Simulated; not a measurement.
**revPBE/6-311+G(d,p) run of SiHClF2 (SMILES F[SiH](F)Cl)**

Aim: the vertical ionisation energy of SiHClF2 at revPBE/6-311+G**, from 2 runs. 

The results are computed with an electronic-structure code.

44 further runs of the same task are left out: 44 set aside as unsound or not needed. Runs told in other sessions of the task aren't counted.

### 1 The structure to begin with

SiHClF2: 5 atoms, total charge 0, spin state singlet. SMILES: `F[SiH](F)Cl`. The shape is that of a PBE0-D4/def2-TZVP optimisation.

Bond lengths: F1–Si2 1.577 Å, Si2–F3 1.577 Å, Si2–Cl4 2.018 Å, Si2–H5 1.465 Å. Angles: F1–Si2–F3 107.6°, F1–Si2–Cl4 109.0°, F3–Si2–Cl4 109.0°, F1–Si2–H5 109.8°, F3–Si2–H5 109.8°, Cl4–Si2–H5 111.5°.

### 2 The energy at revPBE/6-311+G(d,p)

File in.yaml:

```yaml
crystal:
  periodic: [false, false, false]
  atoms:
    - {symbol: F, position_ang: [-0.339600, -0.621400, 1.420100]}
    - {symbol: Si, position_ang: [0.095900, -0.000200, 0.037800]}
    - {symbol: F, position_ang: [-0.033500, 1.566800, 0.156500]}
    - {symbol: Cl, position_ang: [-1.157500, -0.656000, -1.401500]}
    - {symbol: H, position_ang: [1.484600, -0.363000, -0.254200]}
basis:
  gaussian:
    orbitals: 6-311+G_st__st_-spherical.json
hamiltonian:
  xc: {name: revPBE}
accuracy: high
output: {orbitals: {seedname: orbitals}}
```

The basis set 6-311+G** is read from a file made from the Basis Set Exchange's data (not shown).

Command:

```sh
$ dft run in.yaml --threads 1 --pin off --max-ram 3480MiB --events-out events.jsonl --progress --plain --runs-dir runs
```

Output:

```text
Warning: RAYON_NUM_THREADS=1 ignored (pool sized by the plan → 1); use --threads N
Functional definition: revPBE
  name "revPBE"
  parameter kappa = 1.245
  parameter beta = 0.06672455060314922
  exchange = pbe_x(kappa = kappa, mu = beta*pi^2/3)
  correlation = pbe_c(beta = beta)
1916 factors; integrals over basis functions are off by at most 4.4e-9 eV
mean field evaluation 1: about -25847.6363 eV, gradient 5.0e1 eV
mean field evaluation 2: about -25836.4659 eV, gradient 1.0e2 eV
mean field evaluation 4: about -25851.0390 eV, gradient 2.3e0 eV
mean field evaluation 8: about -25851.0473 eV, gradient 2.3e-1 eV
mean field evaluation 16: about -25851.0474 eV, gradient 6.6e-5 eV
mean field -25851.04740245 eV, -950.0084695707 hartree, gradient 4.6e-8 eV, S^2 0.000000; 0 other end points of the search recorded, 0 dependent functions left out
reference -25851.04741072 eV, -950.0084698748 hartree; 25, 25 occupied and 85, 85 virtual orbitals, 1916 factors
Total energy: -25851.04741072 eV, -950.0084698748 hartree
```


### 3 The doublet cation, same level

File job.yaml:

```yaml
crystal:
  periodic: [false, false, false]
  atoms:
    - {symbol: F, position_ang: [-0.339600, -0.621400, 1.420100]}
    - {symbol: Si, position_ang: [0.095900, -0.000200, 0.037800]}
    - {symbol: F, position_ang: [-0.033500, 1.566800, 0.156500]}
    - {symbol: Cl, position_ang: [-1.157500, -0.656000, -1.401500]}
    - {symbol: H, position_ang: [1.484600, -0.363000, -0.254200]}
basis:
  gaussian:
    orbitals: 6-311+G_st__st_-spherical.json
total_charge: 1
magnetization:
  spin_polarized: true
  initial_magnetization: 1
hamiltonian:
  xc: {name: revPBE}
accuracy: high
output: {orbitals: {seedname: orbitals}}
```

The basis set 6-311+G** is read from a file made from the Basis Set Exchange's data (not shown).

Command:

```sh
$ dft run job.yaml --threads 1 --pin off --max-ram 3480MiB --events-out events.jsonl --progress --plain --runs-dir runs
```

Output:

```text
Warning: RAYON_NUM_THREADS=1 ignored (pool sized by the plan → 1); use --threads N
Functional definition: revPBE
  name "revPBE"
  parameter kappa = 1.245
  parameter beta = 0.06672455060314922
  exchange = pbe_x(kappa = kappa, mu = beta*pi^2/3)
  correlation = pbe_c(beta = beta)
1916 factors; integrals over basis functions are off by at most 4.4e-9 eV
mean field evaluation 1: about -25825.0976 eV, gradient 6.8e1 eV
mean field evaluation 2: about -25697.8815 eV, gradient 1.9e2 eV
mean field evaluation 4: about -25834.8566 eV, gradient 2.3e1 eV
mean field evaluation 8: about -25838.7371 eV, gradient 2.0e0 eV
mean field evaluation 16: about -25838.7511 eV, gradient 7.3e-2 eV
mean field evaluation 32: about -25838.7512 eV, gradient 2.9e-7 eV
mean field evaluation 64: about -25838.2952 eV, gradient 7.8e-1 eV
mean field evaluation 96: about -25838.4466 eV, gradient 3.1e0 eV
mean field -25838.75117992 eV, -949.5565917276 hartree, gradient 2.1e-8 eV, S^2 0.752859; 8 other end points of the search recorded, 0 dependent functions left out
reference -25838.75118889 eV, -949.5565920570 hartree; 25, 24 occupied and 85, 86 virtual orbitals, 1916 factors
Total energy: -25838.75118889 eV, -949.5565920570 hartree
```


### 4 Results

Level: revPBE/6-311+G**.

| quantity | value |
| --- | --- |
| singlet SiHClF2: total energy | -950.00847 Eh |
| singlet SiHClF2: HOMO energy | -8.63 eV |
| singlet SiHClF2: LUMO energy | -0.60 eV |
| singlet SiHClF2: HOMO–LUMO gap | 8.03 eV |
| doublet cation: total energy | -949.55659 Eh |
| doublet cation: HOMO energy (highest over α and β) | -15.88 eV |
| doublet cation: LUMO energy (lowest over α and β) | -15.81 eV |
| doublet cation: ⟨S²⟩ | 0.753 |
| vertical ionisation energy (to the doublet cation) | 12.296 eV |

What this shows: The vertical ionisation energy comes to 12.30 eV (284 kcal/mol). The negative HOMO energy of the first species, 8.63 eV, lies 3.67 eV below that difference.

Run times: of two timed runs behind this (inputs of 5 atoms), the shorter took 9 s of wall time and the longer 52 s, on one thread of Arm Neoverse V2. The hosts were shared with other jobs. The program was a development build.
